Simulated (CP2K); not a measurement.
**CH7AlOSi (SMILES OC[SiH2][AlH2]) at PM6**

What is the energy difference between two shapes of CH7AlOSi at PM6? 

The results are computed with CP2K 2026.2.

3 further runs of the same task are left out: 3 that didn't finish.

## (1) The structure to begin with

The species is CH7AlOSi (11 atoms), meant as a singlet with charge 0. SMILES: `OC[SiH2][AlH2]`. The shape comes from a force field and isn't a relaxed structure. This is one conformer, not always the lowest.

Bond lengths: O1–C2 1.351 Å, C2–Si3 1.858 Å, Si3–Al4 2.404 Å, O1–H5 1.002 Å, C2–H6 1.128 Å, C2–H7 1.102 Å, Si3–H8 1.408 Å, Si3–H9 1.535 Å, Al4–H10 1.528 Å, Al4–H11 1.618 Å. Some angles: O1–C2–Si3 107.6°, C2–Si3–Al4 110.5°, O1–C2–H6 111.0°, O1–C2–H7 111.9°, Si3–C2–H6 111.1°, Si3–C2–H7 108.4°, C2–O1–H5 110.9°, C2–Si3–H8 111.6°, C2–Si3–H9 107.5°, Al4–Si3–H8 111.2°.

## (2) Energy and forces at PM6

The input, molecule.inp:

```
&GLOBAL
   PROJECT molecule
   RUN_TYPE ENERGY_FORCE
   PRINT_LEVEL MEDIUM
&END

&FORCE_EVAL
   METHOD QS
   &DFT
      &QS
         METHOD PM6
         EPS_DEFAULT 1.0E-10
         &SE
            &COULOMB
               CUTOFF [angstrom] 50
               RC_RANGE [angstrom] 0
            &END
            &EXCHANGE
               CUTOFF [angstrom] 50
               RC_RANGE [angstrom] 0
            &END
         &END
      &END
      &POISSON
         PERIODIC NONE
         POISSON_SOLVER ANALYTIC
      &END
      &SCF
         SCF_GUESS ATOMIC
         EPS_SCF 1.0E-06
         MAX_SCF 50
         &OT
            MINIMIZER CG
            PRECONDITIONER FULL_ALL
         &END
         &OUTER_SCF
            EPS_SCF 1.0E-06
            MAX_SCF 8
         &END
      &END
      &PRINT
         &MOMENTS
            PERIODIC F
            REFERENCE COM
            MAX_MOMENT 1
         &END
         &MO_CUBES
            NLUMO 3
            NHOMO -1
            WRITE_CUBE F
         &END
         &HIRSHFELD OFF
         &END
      &END
   &END
   &SUBSYS
      &CELL
         ABC 20 20.1 20.1
         PERIODIC NONE
      &END
      &COORD
         O     -1.561000     1.175400    -0.242000
         C     -0.636300     1.072300     0.738000
         Si    -0.000400    -0.673400     0.727100
         Al     1.238900    -1.106200    -1.287400
         H     -1.124000     1.327700    -1.130900
         H      0.201300     1.811400     0.583500
         H     -1.065600     1.279100     1.732000
         H     -1.042700    -1.604700     0.893600
         H      0.976600    -0.817400     1.902200
         H      2.423800    -0.224400    -1.680300
         H      0.654900    -2.296800    -2.215200
      &END
      &TOPOLOGY
         &CENTER_COORDINATES
         &END
      &END
   &END
   &PRINT
      &FORCES ON
      &END
   &END
&END
```

Started as:

```
$ OMP_NUM_THREADS=1 cp2k.psmp -i molecule.inp > molecule.out 2>&1
```

What it wrote:

```text
CP2K| version string:                                       CP2K version 2026.2
[...]
 GLOBAL| Method name                                                        CP2K
[...]
 GLOBAL| Run type                                                   ENERGY_FORCE
[...]
                             - Atoms:                                         11
[...]
                             - Spherical basis functions:                     33
[...]
 Number of electrons:                                                         24
[...]
     1 OT CG       0.15E+00    0.0     0.27309219       -18.8924316692 -1.89E+01
[...]
     4 OT CG       0.36E+00    0.0     0.00000052       -23.2557050459 -3.59E-10
  *** SCF run converged in     4 steps ***
  Core-core repulsion energy [eV]:                           1283.67439785046599
  Core Hamiltonian energy [eV]:                             -1015.00336614847640
  Two-electron integral energy [eV]:                        -1802.98189711994837
  Electronic energy [eV]:                                   -1916.49431470845047
  Total energy [eV]:                                         -632.81991685798459
  Atomic reference energy [eV]:                               631.50375208560365
  Heat of formation [kcal/mol]:                               -30.35148309289486
[...]
 SE_DIPOLE| Moment [Debye]         -1.79400228      -0.25991821       0.15201593
 SE_DIPOLE| Derivative [a.u.]       0.00000000       0.00000000       0.00000000
 *** WARNING in qs_scf_post_se.F:140 :: Printing of MO cube files not ***
 *** implemented for Semi-Empirical method.                           ***
 ENERGY| Total FORCE_EVAL ( QS ) energy [hartree]            -23.255705045888263
 FORCES| Atomic forces [hartree/bohr]
 FORCES|   Atom     x               y               z               |f|
 FORCES|      1 -5.74901868E-02  1.72970987E-02 -5.68889621E-02   8.27083141E-02
 FORCES|      2  6.37069317E-02  3.87856822E-03  3.66893858E-02   7.36187984E-02
 FORCES|      3  8.93071006E-02 -3.30610211E-02 -5.81797619E-02   1.11596031E-01
 FORCES|      4 -7.98640046E-02 -4.72623345E-03  8.05536692E-02   1.13531890E-01
 FORCES|      5 -6.61672077E-03  1.57100336E-03  5.23209912E-03   8.58043743E-03
 FORCES|      6 -3.64200497E-03  2.43288277E-03  5.12648977E-03   6.74270095E-03
 FORCES|      7 -1.09654820E-02  8.26544262E-03  1.30394357E-03   1.37934624E-02
 FORCES|      8 -2.00203322E-02 -1.77901166E-02  5.95635134E-04   2.67891160E-02
 FORCES|      9 -5.70351830E-03  3.47631866E-04 -1.00130359E-02   1.15287405E-02
 FORCES|     10  1.93647211E-02  9.51597895E-03 -1.03971771E-02   2.39509409E-02
 FORCES|     11  1.19234962E-02  1.22687647E-02  5.97771450E-03   1.81225114E-02
 FORCES| Sum    -4.57966998E-16 -5.82867088E-16 -4.16333634E-17
 FORCES| Total atomic force                                       7.42429222E-16
[...]
```

Wall time 0.64 s (1 thread of Arm Neoverse V2, shared host).

## (3) The distorted shape

The input, calc.inp:

```
&GLOBAL
   PROJECT calc
   RUN_TYPE ENERGY_FORCE
   PRINT_LEVEL MEDIUM
&END GLOBAL

&FORCE_EVAL
   METHOD QS
   &DFT
      &QS
         METHOD PM6
         EPS_DEFAULT 1.0E-10
         &SE
            &COULOMB
               CUTOFF [angstrom] 50
               RC_RANGE [angstrom] 0
            &END COULOMB
            &EXCHANGE
               CUTOFF [angstrom] 50
               RC_RANGE [angstrom] 0
            &END EXCHANGE
         &END SE
      &END QS
      &POISSON
         PERIODIC NONE
         POISSON_SOLVER ANALYTIC
      &END POISSON
      &SCF
         SCF_GUESS ATOMIC
         EPS_SCF 1.0E-06
         MAX_SCF 50
         &OT
            MINIMIZER CG
            PRECONDITIONER FULL_ALL
         &END OT
         &OUTER_SCF
            EPS_SCF 1.0E-06
            MAX_SCF 8
         &END OUTER_SCF
      &END SCF
      ! extra output
      &PRINT
         &MOMENTS
            PERIODIC F
            REFERENCE COM
            MAX_MOMENT 1
         &END MOMENTS
         &MO_CUBES
            NLUMO 3
            NHOMO -1
            WRITE_CUBE F
         &END MO_CUBES
         &HIRSHFELD OFF
         &END HIRSHFELD
      &END PRINT
   &END DFT
   ! atoms, cell and kinds
   &SUBSYS
      ! vacuum box
      &CELL
         ABC 19.9 20 20.1
         PERIODIC NONE
      &END CELL
      &COORD
         O     -1.461557     1.222909    -0.282619
         C     -0.617630     1.102518     0.724629
         Si     0.019259    -0.694288     0.775757
         Al     1.183634    -1.047788    -1.304381
         H     -1.094875     1.349685    -1.162098
         H      0.211630     1.719857     0.688988
         H     -1.187126     1.317358     1.683294
         H     -0.989978    -1.571734     0.903466
         H      0.980719    -0.837256     1.860737
         H      2.465328    -0.073461    -1.700634
         H      0.608800    -2.276747    -2.231996
      &END COORD
      &TOPOLOGY
         &CENTER_COORDINATES
         &END CENTER_COORDINATES
      &END TOPOLOGY
   &END SUBSYS
   &PRINT
      &FORCES ON
      &END FORCES
   &END PRINT
&END FORCE_EVAL
```

Started as:

```
$ OMP_NUM_THREADS=1 cp2k.psmp -i calc.inp > calc.out 2>&1
```

What it wrote (excerpt; [...] marks lines left out):

```text
CP2K| version string:                                       CP2K version 2026.2
[...]
 GLOBAL| Method name                                                        CP2K
[...]
 GLOBAL| Run type                                                   ENERGY_FORCE
[...]
                             - Atoms:                                         11
[...]
                             - Spherical basis functions:                     33
[...]
 Number of electrons:                                                         24
[...]
     1 OT CG       0.15E+00    0.0     0.27910546       -18.8498358076 -1.88E+01
[...]
     4 OT CG       0.39E+00    0.0     0.00000093       -23.2419299605 -6.50E-10
  *** SCF run converged in     4 steps ***
  Core-core repulsion energy [eV]:                           1291.81234666610749
  Core Hamiltonian energy [eV]:                             -1015.12646768972832
  Two-electron integral energy [eV]:                        -1818.26191339551815
  Electronic energy [eV]:                                   -1924.25742438748716
  Total energy [eV]:                                         -632.44507772137979
  Atomic reference energy [eV]:                               631.50375208560365
  Heat of formation [kcal/mol]:                               -21.70748656909009
[...]
 SE_DIPOLE| Moment [Debye]         -1.46873084      -0.00061960      -0.11811085
 SE_DIPOLE| Derivative [a.u.]       0.00000000       0.00000000       0.00000000
 *** WARNING in qs_scf_post_se.F:140 :: Printing of MO cube files not ***
 *** implemented for Semi-Empirical method.                           ***
 ENERGY| Total FORCE_EVAL ( QS ) energy [hartree]            -23.241929960533973
[...]
```

Run time: 0.62 s. Hardware: 1 thread of Arm Neoverse V2, shared host.

## (4) Results

At PM6:

```
                                                  quantity           value
                                 first shape: total energy    -23.25571 Eh
                                first shape: dipole moment          1.82 D
    first shape: heat of formation at this unrelaxed shape  -30.4 kcal/mol
                     first shape: largest force on an atom      5.838 eV/Å
                             distorted shape: total energy    -23.24193 Eh
                            distorted shape: dipole moment          1.47 D
distorted shape: heat of formation at this unrelaxed shape  -21.7 kcal/mol
                 distorted shape: largest force on an atom      6.056 eV/Å
                    energy change with the atoms displaced        0.375 eV
```

What this shows: With the atoms displaced the energy rises by 0.37 eV (36.2 kJ/mol). The first shape isn't relaxed at this level, so the change isn't measured from a minimum. The largest force (first shape) is 5.84 eV/Å: the shape isn't a stationary point for this species at this level.
